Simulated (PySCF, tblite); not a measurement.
**C₆H₁₁O₂S+: geometry, infrared bands and NMR shifts**

Aim: predict the infrared bands and NMR shifts of C₆H₁₁O₂S+ (`C[S@+]1CCC[C@@H]1OC=O`).

Computed with tblite 0.8.0 and PySCF 2.14.0, with density-fitted response routines of our own, on a single molecule in the gas phase. Atoms count from 0, in the outputs and in this text.

### 1 The molecule as given

20 atoms, charge 1, multiplicity 1; geometry from: force field or distance geometry start.

Bonds of the start (Å): C0–S1 1.81, S1–C2 1.84, C2–C3 1.53, C3–C4 1.50, C4–C5 1.52, C5–O6 1.43, O6–C7 1.35, C7–O8 1.23, C5–S1 1.84, C0–H9 1.08, C0–H10 1.10, C0–H11 1.09, C2–H12 1.08, C2–H13 1.09, C3–H14 1.11, C3–H15 1.08, C4–H16 1.09, C4–H17 1.10, C5–H18 1.10, C7–H19 1.10.

### 2 Relaxing the molecule with GFN2-xTB

Job settings and geometry (Å):

```
{"job": {"kind": "relax", "xc": "GFN2-xTB", "basis": "xTB"}, "charge": 1, "multiplicity": 1}
C      1.864900     1.202900     0.091900
S      0.988700     0.119400     1.244200
C      1.322200    -1.446600     0.345900
C     -0.014200    -1.908300    -0.236400
C     -0.756000    -0.668000    -0.655000
C     -0.701800     0.274000     0.533700
O     -0.939300     1.636500     0.187000
C     -2.239900     1.951400     0.025400
O     -3.192900     1.185300     0.110100
H      2.927500     1.036300     0.199400
H      1.638700     2.242500     0.355500
H      1.557400     1.020400    -0.940600
H      2.040600    -1.267600    -0.441000
H      1.733600    -2.175100     1.038300
H     -0.592600    -2.433800     0.545300
H      0.133500    -2.610100    -1.047200
H     -1.788400    -0.890400    -0.936500
H     -0.288900    -0.222900    -1.546900
H     -1.375500    -0.054500     1.338800
H     -2.322700     3.019300    -0.214900
```

The run is started by

```bash
> OMP_NUM_THREADS=1 python probes_run.py task.json out
```

The driver reads the jobs from task.json and runs them one after another.

What it wrote:

```text
step      E/eV     max force
  0    -799.82211    3.175
  1    -799.84476    4.398
  2    -799.93543    0.480
  3    -799.94394    0.249
  4    -799.95301    0.197
  5    -799.95526    0.130
  6    -799.95809    0.129
  7    -799.95968    0.130
  8    -799.96212    0.150
  9    -799.96435    0.123
 10    -799.96635    0.101
 11    -799.96767    0.081
 12    -799.96868    0.077
 13    -799.96969    0.074
 14    -799.97084    0.077
 15    -799.97195    0.072
 16    -799.97285    0.071
 17    -799.97348    0.056
 18    -799.97393    0.042
 19    -799.97429    0.050
 20    -799.97458    0.049
 21    -799.97484    0.042
 22    -799.97510    0.043
 23    -799.97539    0.041
 24    -799.97572    0.047
 25    -799.97607    0.043
 26    -799.97636    0.036
 27    -799.97660    0.038
 28    -799.97683    0.035
 29    -799.97714    0.046
 30    -799.97755    0.067
 31    -799.97804    0.071
 32    -799.97853    0.056
 33    -799.97906    0.059
 34    -799.97970    0.075
 35    -799.98055    0.098
 36    -799.98159    0.107
 37    -799.98271    0.086
 38    -799.98389    0.094
 39    -799.98530    0.110
 40    -799.98716    0.157
 41    -799.98929    0.232
 42    -799.98036    1.062
 43    -799.98939    0.635
 44    -799.98869    0.339
 45    -799.99341    0.167
 46    -799.99497    0.123
 47    -799.99563    0.520
 48    -799.99738    0.264
 49    -799.99944    0.110
 50    -800.00142    0.108
 51    -800.00286    0.293
 52    -800.00408    0.092
 53    -800.00493    0.107
 54    -800.00575    0.068
 55    -800.00672    0.114
 56    -800.00785    0.082
 57    -800.00874    0.149
 58    -800.00983    0.102
 59    -800.01093    0.139
 60    -800.01280    0.184
 61    -800.01449    0.235
 62    -800.01600    0.138
 63    -800.01654    0.476
 64    -800.01821    0.135
 65    -800.01929    0.107
 66    -800.02006    0.663
 67    -800.02206    0.149
 68    -800.02296    0.051
 69    -800.02360    0.344
 70    -800.02432    0.142
 71    -800.02531    0.061
 72    -800.02667    0.065
 73    -800.02755    0.163
 74    -800.02833    0.082
 75    -800.02924    0.065
 76    -800.02995    0.077
 77    -800.03042    0.052
 78    -800.03082    0.102
 79    -800.03128    0.117
 80    -800.03170    0.123
 81    -800.03242    0.089
 82    -800.03338    0.104
 83    -800.03466    0.098
 84    -800.03513    0.342
 85    -800.03673    0.076
 86    -800.03772    0.077
 87    -800.04094    0.286
 88    -800.04206    0.074
 89    -800.04383    0.073
 90    -800.04538    0.516
 91    -800.04703    0.105
 92    -800.04820    0.074
 93    -800.04878    0.699
 94    -800.05119    0.137
 95    -800.05235    0.130
 96    -800.05364    0.723
 97    -800.05604    0.042
 98    -800.05710    0.097
 99    -800.05299    1.032
100    -800.05863    0.105
101    -800.05948    0.132
102    -800.05683    1.033
103    -800.06113    0.146
104    -800.06207    0.192
105    -800.05945    1.032
106    -800.06388    0.231
107    -800.06495    0.256
108    -800.06242    1.104
109    -800.06715    0.248
110    -800.06838    0.292
111    -800.06550    0.995
112    -800.07096    0.299
113    -800.07225    0.299
114    -800.06897    0.965
115    -800.07519    0.231
116    -800.07657    0.249
117    -800.07637    0.664
118    -800.08146    0.232
119    -800.08366    0.206
120    -800.09230    0.664
121    -800.09985    0.246
122    -800.10399    0.206
123    -800.10962    0.256
124    -800.11265    0.143
125    -800.11663    0.112
126    -800.11936    0.122
127    -800.12185    0.108
128    -800.12470    0.151
129    -800.12735    0.084
130    -800.12912    0.074
131    -800.13005    0.059
132    -800.13065    0.112
133    -800.13115    0.049
134    -800.13172    0.075
135    -800.13253    0.062
136    -800.13382    0.067
137    -800.13523    0.083
138    -800.13702    0.101
139    -800.13828    0.092
140    -800.13927    0.068
141    -800.14009    0.056
142    -800.14082    0.065
143    -800.14135    0.086
144    -800.14168    0.083
145    -800.14199    0.063
146    -800.14232    0.044
147    -800.14261    0.035
148    -800.14281    0.024
149    -800.14293    0.021
150    -800.14301    0.018
151    -800.14309    0.016
152    -800.14316    0.016
153    -800.14322    0.016
154    -800.14328    0.016
155    -800.14334    0.015
156    -800.14339    0.013
157    -800.14344    0.015
158    -800.14348    0.018
159    -800.14352    0.015
160    -800.14355    0.011
161    -800.14357    0.011
162    -800.14359    0.008
```

The steps of the relaxation: (not every step is listed)

| step | energy from step 0 (eV) | largest force (eV/Å) |
| --- | --- | --- |
| 0 | 0.0000 | 3.1747 |
| 1 | -0.0226 | 4.3978 |
| 2 | -0.1133 | 0.4798 |
| 3 | -0.1218 | 0.2487 |
| 4 | -0.1309 | 0.1968 |
| 5 | -0.1332 | 0.1298 |
| 6 | -0.1360 | 0.1293 |
| 7 | -0.1376 | 0.1297 |
| 8 | -0.1400 | 0.1498 |
| 22 | -0.1530 | 0.0428 |
| 36 | -0.1595 | 0.1072 |
| 50 | -0.1793 | 0.1077 |
| 64 | -0.1961 | 0.1348 |
| 78 | -0.2087 | 0.1022 |
| 92 | -0.2261 | 0.0744 |
| 106 | -0.2418 | 0.2308 |
| 120 | -0.2702 | 0.6644 |
| 134 | -0.3096 | 0.0754 |
| 148 | -0.3207 | 0.0242 |
| 157 | -0.3213 | 0.0149 |
| 158 | -0.3214 | 0.0175 |
| 159 | -0.3214 | 0.0152 |
| 160 | -0.3214 | 0.0110 |
| 161 | -0.3215 | 0.0108 |
| 162 | -0.3215 | 0.0077 |

Close pairs (by a distance rule), those that changed most:

| bond | before (Å) | after (Å) | change (Å) |
| --- | --- | --- | --- |
| S1–C5 | 1.840 | 1.884 | +0.044 |
| C5–O6 | 1.426 | 1.396 | -0.029 |
| C7–O8 | 1.226 | 1.197 | -0.029 |
| C3–C4 | 1.505 | 1.523 | +0.019 |
| O6–C7 | 1.348 | 1.332 | -0.016 |
| C3–H14 | 1.105 | 1.090 | -0.015 |
| C0–H10 | 1.096 | 1.086 | -0.010 |
| C4–H17 | 1.101 | 1.091 | -0.010 |

The next job starts from the end point, and lists it.

### 3 Infrared spectrum with GFN2-xTB

Job settings and geometry (Å):

```
{"job": {"kind": "ir", "xc": "GFN2-xTB", "basis": "xTB"}, "charge": 1, "multiplicity": 1}
C      1.429809     1.399940     0.286447
S      0.377452     0.207435     1.150622
C      1.150434    -1.353610     0.553419
C      0.122039    -2.076170    -0.306720
C     -0.655401    -1.004845    -1.060597
C     -1.091859    -0.004934    -0.009806
O     -1.525601     1.207071    -0.551134
C     -1.608049     2.232852     0.294063
O     -1.169000     2.192248     1.406598
H      2.461409     1.160003     0.527871
H      1.200649     2.390974     0.668119
H      1.267609     1.354064    -0.786116
H      2.039764    -1.095362    -0.015794
H      1.441531    -1.932341     1.426626
H     -0.557514    -2.656951     0.317530
H      0.617019    -2.760698    -0.993515
H     -1.524473    -1.418360    -1.571093
H     -0.032034    -0.511475    -1.808226
H     -1.864757    -0.412216     0.655358
H     -2.084175     3.093054    -0.186691
```

What it wrote:

```text
mode    cm-1     km/mol
  1      73.3      3.32
  2      96.9      2.55
  3     146.6      2.37
  4     180.0     12.25
  5     186.1     11.11
  6     243.1      5.80
  7     295.9      0.20
  8     326.2      7.92
  9     346.0     32.24
 10     409.9      3.94
 11     478.9     13.18
 12     520.9      6.52
 13     599.6      2.35
 14     674.1     15.37
 15     721.2     13.47
 16     773.0     34.05
 17     825.7     13.05
 18     887.6      5.07
 19     924.6     22.89
 20     930.0     10.18
 21     936.8      7.17
 22     954.1     23.57
 23     991.5     21.78
 24    1035.7     15.09
 25    1050.3     11.84
 26    1078.6      6.99
 27    1106.8    144.52
 28    1126.9     38.47
 29    1158.2      5.90
 30    1175.1     34.26
 31    1205.6     22.57
 32    1233.4      0.91
 33    1258.8     13.02
 34    1281.6      9.23
 35    1306.7      1.76
 36    1313.3      9.37
 37    1319.7      0.83
 38    1397.0     12.63
 39    1428.1      3.85
 40    1430.3     29.51
 41    1463.4     19.61
 42    1472.8     11.91
 43    1746.9    274.49
 44    2902.3      1.09
 45    2937.5      6.54
 46    2998.2      1.80
 47    3012.8      8.94
 48    3023.2      1.95
 49    3029.5      1.39
 50    3034.0      0.21
 51    3040.4      1.59
 52    3043.6      2.58
 53    3054.0      2.98
 54    3061.6      4.77
```

Hardware: 1 thread of Intel Xeon, shared host.

The strongest bands and the atoms that carry them (share of the mass-weighted mode):

| cm⁻¹ | km/mol | atoms |
| --- | --- | --- |
| 346 | 32.2 | H19 20 %, C7 19 %, O8 17 %, O6 15 % |
| 773 | 34.0 | C7 28 %, O6 27 %, O8 19 % |
| 954 | 23.6 | C4 12 % |
| 1107 | 144.5 | C7 27 %, O6 26 %, H18 12 % |
| 1127 | 38.5 | C5 26 %, H17 17 %, C4 14 %, O6 13 % |
| 1175 | 34.3 | C3 18 %, H12 15 %, H18 14 %, H13 11 % |
| 1430 | 29.5 | H10 45 %, H9 37 % |
| 1747 | 274.5 | C7 57 %, O8 41 % |

### 4 Chemical shifts: PBE0/pcSseg-1

The job, as its differences from that of step 3:

```diff
@@ -1,2 +1,2 @@
-{"job": {"kind": "ir", "xc": "GFN2-xTB", "basis": "xTB"}, "charge": 1, "multiplicity": 1}
+{"job": {"kind": "nmr", "xc": "PBE0", "basis": "pcSseg-1"}, "charge": 1, "multiplicity": 1}
 C      1.429809     1.399940     0.286447
```

Level: GIAO PBE0/pcSseg-1 NMR shielding, non-relativistic, gas phase.

What it wrote:

```text
coarse grid: 17136 points
cycle   1  E = -782.7625785018  dE =  1.769e+00  |g| = 8.977e-01  |ddm| = 3.995e+00
cycle   2  E = -782.4107795220  dE =  3.518e-01  |g| = 1.621e+00  |ddm| = 1.669e+00
cycle   3  E = -782.9041099555  dE = -4.933e-01  |g| = 2.861e-01  |ddm| = 1.184e+00
cycle   4  E = -782.9184856209  dE = -1.438e-02  |g| = 8.914e-02  |ddm| = 2.410e-01
cycle   5  E = -782.9198084554  dE = -1.323e-03  |g| = 2.178e-02  |ddm| = 6.298e-02
cycle   6  E = -782.9198995115  dE = -9.106e-05  |g| = 6.047e-03  |ddm| = 2.208e-02
cycle   7  E = -782.9199076277  dE = -8.116e-06  |g| = 1.357e-03  |ddm| = 6.486e-03
final grid: 160504 points
cycle   8  E = -782.9981175534  dE = -3.503e-05  |g| = 1.571e-02  |ddm| = 3.624e-02
cycle   9  E = -782.9980494417  dE =  6.811e-05  |g| = 2.442e-02  |ddm| = 2.621e-02
cycle  10  E = -782.9981655353  dE = -1.161e-04  |g| = 3.608e-03  |ddm| = 1.702e-02
cycle  11  E = -782.9981679380  dE = -2.403e-06  |g| = 5.291e-04  |ddm| = 2.370e-03
cycle  12  E = -782.9981679851  dE = -4.707e-08  |g| = 1.750e-04  |ddm| = 4.864e-04
cycle  13  E = -782.9981679907  dE = -5.672e-09  |g| = 5.278e-05  |ddm| = 1.664e-04
cycle  14  E = -782.9981679914  dE = -6.621e-10  |g| = 9.140e-06  |ddm| = 6.301e-05
converged SCF energy = -782.9981679914

GIAO shielding tensors (ppm)
atom      isotropic    diamagn.    paramagn.     s11        s22        s33       span
  0 C      157.116     255.139     -98.023    119.337    161.575    190.437     71.100
  1 S      399.391    1058.002    -658.611    265.647    406.703    525.823    260.176
  2 C      137.058     256.276    -119.217     96.563    138.114    176.498     79.935
  3 C      162.051     250.484     -88.433    137.325    172.686    176.141     38.817
  4 C      153.552     249.011     -95.459    128.260    160.992    171.403     43.143
  5 C       94.626     254.831    -160.204     61.976    100.659    121.244     59.269
  6 O      115.371     399.359    -283.988    -47.023    177.187    215.948    262.971
  7 C       17.940     248.972    -231.032    -86.321     57.937     82.204    168.524
  8 O     -128.451     405.520    -533.972   -407.436   -275.273    297.355    704.791
  9 H       29.210      29.555      -0.345     23.748     26.482     37.401     13.653
 10 H       29.085      29.975      -0.890     23.073     27.525     36.657     13.584
 11 H       28.873      32.024      -3.151     24.207     27.819     34.592     10.385
 12 H       29.052      32.103      -3.052     23.423     28.198     35.534     12.112
 13 H       27.862      29.973      -2.111     22.416     26.005     35.164     12.748
 14 H       29.704      30.188      -0.484     24.592     26.790     37.730     13.139
 15 H       28.925      28.332       0.593     23.546     25.665     37.564     14.019
 16 H       28.438      28.782      -0.344     23.033     25.923     36.359     13.326
 17 H       29.492      31.232      -1.740     25.594     27.484     35.398      9.805
 18 H       26.545      32.256      -5.711     22.576     24.517     32.542      9.966
 19 H       23.319      25.571      -2.253     18.935     22.789     28.233      9.299
```

Wall time 60 s (1 thread of Intel Xeon, shared host); peak memory 1 GiB.

The references, computed at this level on geometries of the same kind, shield at (ppm): 1H TMS 31.72, 13C TMS 186.9, 17O H2O 336.1, 33S CS2 504. Their shielding less the atom's gives the shift. The references are single molecules in the gas phase, so shifts against H2O, NH3 or PH3 are not on the usual liquid scales. Atoms listed in one row are averaged.

| atoms | environment | σ (ppm) | δ (ppm) |
| --- | --- | --- | --- |
| C7 | ester carbonyl carbon | 17.9 | 169.0 |
| C5 | sp3 CH bonded to O and S | 94.6 | 92.3 |
| C2 | sp3 CH2 bonded to S | 137.1 | 49.9 |
| C4 | sp3 CH2 in a ring | 153.6 | 33.4 |
| C0 | methyl carbon bonded to S | 157.1 | 29.8 |
| C3 | sp3 CH2 in a ring | 162.1 | 24.9 |
| H19 | hydrogen on an ester carbonyl carbon | 23.32 | 8.40 |
| H18 | hydrogen on an sp3 CH bonded to O and S | 26.55 | 5.17 |
| H13 | hydrogen on an sp3 CH2 bonded to S | 27.86 | 3.86 |
| H16 | hydrogen on an sp3 CH2 in a ring | 28.44 | 3.28 |
| H15 | hydrogen on an sp3 CH2 in a ring | 28.92 | 2.79 |
| H12 | hydrogen on an sp3 CH2 bonded to S | 29.05 | 2.67 |
| H9, H10, H11 | hydrogen on a methyl carbon bonded to S | 29.06 | 2.66 |
| H17 | hydrogen on an sp3 CH2 in a ring | 29.49 | 2.22 |
| H14 | hydrogen on an sp3 CH2 in a ring | 29.70 | 2.01 |
| S1 | sulfur bonded to 3 C, in a 5-membered ring | 399 | 104 |
| O8 | ester carbonyl oxygen | -128.5 | 464.5 |
| O6 | ester alkoxy oxygen | 115.4 | 220.7 |

The run also stored atomic charges by several schemes (e):

| atoms | Mulliken | IAO | Hirshfeld | ESP fit |
| --- | --- | --- | --- | --- |
| C0 | -0.37 | -0.51 | -0.08 | -0.26 |
| S1 | 0.32 | 0.69 | 0.36 | 0.19 |
| C2 | -0.32 | -0.37 | -0.04 | -0.10 |
| C3 | -0.22 | -0.27 | -0.05 | -0.16 |
| C4 | -0.16 | -0.27 | -0.06 | -0.30 |
| C5 | -0.04 | 0.01 | 0.08 | 0.36 |
| O6 | -0.39 | -0.30 | -0.07 | -0.42 |
| C7 | 0.47 | 0.41 | 0.22 | 0.58 |
| O8 | -0.39 | -0.42 | -0.19 | -0.46 |

Mayer bond orders: C0–S1 0.93, S1–C2 0.91, C2–C3 1.00, C3–C4 1.01, C4–C5 0.99, C5–O6 0.88, O6–C7 1.08, C7–O8 1.89, C5–S1 0.90.

Ring of atoms S1, C2, C3, C4, C5: NICS(0) -7.9, NICS(1) -4.9, NICS(1)zz -4.3 ppm.

### 5 Results

```
                                 quantity                                                     value
strongest single infrared mode (GFN2-xTB)                                     1747 cm⁻¹, 274 km/mol
             zero-point energy (GFN2-xTB)                                            101.9 kcal/mol
   13C shifts against TMS (PBE0/pcSseg-1)                   169.0, 92.3, 49.9, 33.4, 29.8, 24.9 ppm
    1H shifts against TMS (PBE0/pcSseg-1)  8.40, 5.17, 3.86, 3.28, 2.79, 2.67, 2.66, 2.22, 2.01 ppm
   33S shifts against CS2 (PBE0/pcSseg-1)                                                   104 ppm
   17O shifts against H2O (PBE0/pcSseg-1)                                          464.5, 220.7 ppm
```

Relaxing lowered the energy by 0.321 eV in 162 steps; the bonded pair that moved most is S1–C5, from 1.840 to 1.884 Å. No mode is imaginary among the 54: a minimum at this level. The strongest single mode, at 1747 cm⁻¹, moves mainly C7 and O8. Unscaled tight-binding wavenumbers are off by several per cent, some by more. Its intensities can rank the bands wrongly. At PBE0/pcSseg-1: The widest tensor belongs to O8: span 705 ppm, with a paramagnetic part of -534 ppm.
